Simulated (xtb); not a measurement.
# C2BrClN+ (SMILES Clc1n[c+]1Br) at GFN2-xTB, part 2 of 2

xtb 6.7.1. Earlier steps stand in the parts before.

### 3 Doublet neutral C2BrClN: the energy at GFN2-xTB

Input file in.coord:

```
$coord angs
    -1.5710900    -1.4827400     0.6739100  Cl
    -0.2965300    -0.6357400     0.2373500  C
     1.0402100    -0.6126500     0.0438000  N
     0.3643600     0.5230300    -0.2108400  C
     0.4630500     2.2081000    -0.7442200  Br
$end
```

Command:

```console
xtb in.coord -u 1 --scc --dipole --pop -P 1 | tee out.txt
```

Standard output:

```text
* xtb version 6.7.1
   ID    Z sym.   atoms
    1   17 Cl     1
    2    6 C      2, 4
    3    7 N      3
    4   35 Br     5

           -------------------------------------------------
          |                Calculation Setup                |
           -------------------------------------------------

          program call               : xtb in.coord -u 1 --scc --dipole --pop -P 1
          coordinate file            : in.coord
          omp threads                :                     1

           -------------------------------------------------
          |                 G F N 2 - x T B                 |
           -------------------------------------------------

      * Hamiltonian:
        H0-scaling (s, p, d)           1.850000    2.230000    2.230000
        zeta-weighting                 0.500000
      * Dispersion:
        s8                             2.700000
        a1                             0.520000
        a2                             5.000000
        s9                             5.000000
      * Repulsion:
        kExp                           1.500000    1.000000
        rExp                           1.000000
      * Coulomb:
        alpha                          2.000000
        third order                    shell-resolved
        anisotropic                    true
        a3                             3.000000
        a5                             4.000000
        cn-shift                       1.200000
        cn-exp                         4.000000
        max-rad                        5.000000

          ...................................................
          :                      SETUP                      :
          :.................................................:
          :  # basis functions                  32          :
          :  # atomic orbitals                  30          :
          :  # shells                           12          :
          :  # electrons                        27          :
          :  max. iterations                   250          :
          :  Hamiltonian                  GFN2-xTB          :
          :  restarted?                      false          :
          :  GBSA solvation                  false          :
          :  PC potential                    false          :
          :  electronic temp.          300.0000000     K    :
          :  accuracy                    1.0000000          :
          :  -> integral cutoff          0.2500000E+02      :
          :  -> integral neglect         0.1000000E-07      :
          :  -> SCF convergence          0.1000000E-05 Eh   :
          :  -> wf. convergence          0.1000000E-03 e    :
          :  Broyden damping             0.4000000          :
          :  net charge                          0          :
          :  unpaired electrons                  1          :
          ...................................................

 iter      E             dE          RMSdq      gap      omega  full diag
   1    -15.7348663 -0.157349E+02  0.602E+00    0.42       0.0  T
   2    -15.6478040  0.870623E-01  0.632E+00    0.84       1.0  T
   3    -15.7299994 -0.821954E-01  0.387E+00    0.51       1.0  T
   4    -15.7527061 -0.227067E-01  0.188E+00    0.17       1.0  T
   5    -15.7574693 -0.476314E-02  0.118E+00    0.07       1.0  T
   6    -15.7589573 -0.148809E-02  0.109E+00    0.22       1.0  T
   7    -15.7588788  0.785332E-04  0.105E+00    0.18       1.0  T
   8    -15.7612247 -0.234586E-02  0.333E-01    0.10       1.0  T
   9    -15.7613795 -0.154869E-03  0.202E-01    0.11       1.0  T
  10    -15.7608222  0.557330E-03  0.510E-01    0.10       1.0  T
  11    -15.7614224 -0.600189E-03  0.147E-01    0.10       1.0  T
  12    -15.7614499 -0.275461E-04  0.975E-02    0.12       1.0  T
  13    -15.7614720 -0.220089E-04  0.275E-02    0.11       1.6  T
  14    -15.7614731 -0.117914E-05  0.142E-02    0.11       3.1  T
  15    -15.7614736 -0.492522E-06  0.243E-03    0.11      18.4  T
  16    -15.7614736  0.650457E-07  0.566E-03    0.11       7.9  T
  17    -15.7614736 -0.769088E-07  0.970E-04    0.11      46.1  T
  18    -15.7614736  0.645941E-08  0.186E-03    0.11      24.0  T
  19    -15.7614736 -0.862604E-08  0.153E-04    0.11     292.9  T

   *** convergence criteria satisfied after 19 iterations ***

         #    Occupation            Energy/Eh            Energy/eV
      -------------------------------------------------------------
         1        2.0000           -1.1110981             -30.2345
       ...           ...                  ...                  ...
         8        2.0000           -0.5350464             -14.5594
         9        2.0000           -0.4997066             -13.5977
        10        2.0000           -0.4838374             -13.1659
        11        2.0000           -0.4622720             -12.5791
        12        2.0000           -0.4600617             -12.5189
        13        2.0000           -0.4136951             -11.2572
        14        0.8957           -0.3035751              -8.2607 (HOMO)
        15        0.1043           -0.2994883              -8.1495 (LUMO)
        16                         -0.2342616              -6.3746
        17                         -0.1714678              -4.6659
        18                         -0.1044761              -2.8429
        19                         -0.0433205              -1.1788
       ...                                ...                  ...
        30                          0.8148188              22.1723
      -------------------------------------------------------------
                  HL-Gap            0.0040868 Eh            0.1112 eV
             Fermi-level           -0.3300834 Eh           -8.9820 eV

 SCC (total)                   0 d,  0 h,  0 min,  0.006 sec
 SCC setup                      ...        0 min,  0.000 sec (  1.204%)
 Dispersion                     ...        0 min,  0.000 sec (  0.474%)
 classical contributions        ...        0 min,  0.000 sec (  0.094%)
 integral evaluation            ...        0 min,  0.001 sec ( 11.777%)
 iterations                     ...        0 min,  0.004 sec ( 67.276%)
 molecular gradient             ...        0 min,  0.001 sec ( 17.563%)
 printout                       ...        0 min,  0.000 sec (  1.392%)

         :::::::::::::::::::::::::::::::::::::::::::::::::::::
         ::                     SUMMARY                     ::
         :::::::::::::::::::::::::::::::::::::::::::::::::::::
         :: total energy             -15.649780348736 Eh    ::
         :: gradient norm              0.154752889601 Eh/a0 ::
         :: HOMO-LUMO gap              0.111206675161 eV    ::
         ::.................................................::
         :: SCC energy               -15.761473550029 Eh    ::
         :: -> isotropic ES            0.015218819618 Eh    ::
         :: -> anisotropic ES         -0.000023808322 Eh    ::
         :: -> anisotropic XC          0.004994040317 Eh    ::
         :: -> dispersion             -0.004200045568 Eh    ::
         :: repulsion energy           0.111693201293 Eh    ::
         :: add. restraining           0.000000000000 Eh    ::
         :: total charge               0.000000000000 e     ::
         :::::::::::::::::::::::::::::::::::::::::::::::::::::

           -------------------------------------------------
          |                Property Printout                |
           -------------------------------------------------

    * Orbital Energies and Occupations

         #    Occupation            Energy/Eh            Energy/eV
      -------------------------------------------------------------
         1        2.0000           -1.1110981             -30.2345
         2        2.0000           -0.8747122             -23.8021
         3        2.0000           -0.7383484             -20.0915
         4        2.0000           -0.6225241             -16.9397
         5        2.0000           -0.6045919             -16.4518
         6        2.0000           -0.5734159             -15.6034
         7        2.0000           -0.5572956             -15.1648
         8        2.0000           -0.5350464             -14.5594
         9        2.0000           -0.4997066             -13.5977
        10        2.0000           -0.4838374             -13.1659
        11        2.0000           -0.4622720             -12.5791
        12        2.0000           -0.4600617             -12.5189
        13        2.0000           -0.4136951             -11.2572
        14        0.8957           -0.3035751              -8.2607 (HOMO)
        15        0.1043           -0.2994883              -8.1495 (LUMO)
        16                         -0.2342616              -6.3746
        17                         -0.1714678              -4.6659
        18                         -0.1044761              -2.8429
        19                         -0.0433205              -1.1788
        20                         -0.0433195              -1.1788
        21                         -0.0213980              -0.5823
        22                         -0.0204636              -0.5568
        23                         -0.0040377              -0.1099
        24                         -0.0038810              -0.1056
        25                          0.0637971               1.7360
       ...                                ...                  ...
        30                          0.8148188              22.1723
      -------------------------------------------------------------
                  HL-Gap            0.0040868 Eh            0.1112 eV
             Fermi-level           -0.3300834 Eh           -8.9820 eV

     #   Z          covCN         q      C6AA      α(0)
     1  17          0.900     0.002    99.130    15.232
     2   6          2.790     0.181    24.107     8.043
     3   7          1.837    -0.294    28.472     7.907
     4   6          2.814     0.142    24.893     8.175
     5  35          0.940    -0.031   185.790    21.977

 Mol. C6AA /au·bohr⁶  :       1504.868894
 Mol. C8AA /au·bohr⁸  :      62915.996689
 Mol. α(0) /au        :         61.333717

Wiberg/Mayer (AO) data.
largest (>0.10) Wiberg bond orders for each atom

 ---------------------------------------------------------------------------
     #   Z sym  total        # sym  WBO       # sym  WBO       # sym  WBO
 ---------------------------------------------------------------------------
     1  17      1.405 --     2      1.169     4      0.115
     2   6      3.762 --     4      1.326     1      1.169     3      1.167
     3   7      2.499 --     2      1.167     4      1.146
     4   6      3.738 --     2      1.326     5      1.152     3      1.146
                             1      0.115
     5  35      1.373 --     4      1.152
 ---------------------------------------------------------------------------

Topologies differ in total number of bonds
Writing topology from bond orders to xtbtopo.mol

molecular dipole:
                 x           y           z       tot (Debye)
 q only:       -0.614       0.130       0.046
   full:       -1.025      -0.310       0.238       2.787
molecular quadrupole (traceless):
                xx          xy          yy          xz          yz          zz
 q only:       -0.761       1.183      -0.009      -0.151       0.076       0.770
  q+dip:        0.109       3.698      -2.445      -0.798       1.023       2.336
   full:       -0.457       3.804      -2.405      -0.669       1.176       2.862

           -------------------------------------------------
          | TOTAL ENERGY              -15.649780348736 Eh   |
          | GRADIENT NORM               0.154752889601 Eh/α |
          | HOMO-LUMO GAP               0.111206675161 eV   |
           -------------------------------------------------

------------------------------------------------------------------------
------------------------------------------------------------------------
 total:
 * wall-time:     0 d,  0 h,  0 min,  0.013 sec
 *  cpu-time:     0 d,  0 h,  0 min,  0.013 sec
 * ratio c/w:     1.000 speedup
 SCF:
 * wall-time:     0 d,  0 h,  0 min,  0.006 sec
 *  cpu-time:     0 d,  0 h,  0 min,  0.006 sec
 * ratio c/w:     0.999 speedup
```

Standard error:

```text
normal termination of xtb
```

It took 0.026 s on 1 thread of Arm Neoverse V1, shared host.

### 4 Results

This closing draws on all 2 parts.

At GFN2-xTB:

| quantity | value |
| --- | --- |
| singlet C2BrClN+: total energy | -15.21237 Eh |
| singlet C2BrClN+: HOMO energy | -17.80 eV |
| singlet C2BrClN+: LUMO energy | -15.53 eV |
| singlet C2BrClN+: HOMO–LUMO gap | 2.28 eV |
| singlet C2BrClN+: dispersion energy | -10.01 kJ/mol |
| singlet C2BrClN+: largest force on an atom | 0.029 eV/Å |
| singlet C2BrClN+: mean polarisability (D4 model) | 58.8 bohr³ |
| doublet neutral C2BrClN: total energy | -15.64978 Eh |
| doublet neutral C2BrClN: dipole moment | 2.79 D |
| doublet neutral C2BrClN: HOMO energy (partly filled) | -8.26 eV |
| doublet neutral C2BrClN: LUMO energy | -8.15 eV |
| doublet neutral C2BrClN: dispersion energy | -11.03 kJ/mol |
| doublet neutral C2BrClN: mean polarisability (D4 model) | 61.3 bohr³ |
| vertical electron affinity (to the doublet neutral) | 11.903 eV |

At fixed nuclei the extra electron is bound by 11.90 eV (1148 kJ/mol). No empirical shift is applied, and without it xTB methods put this difference several eV too high.
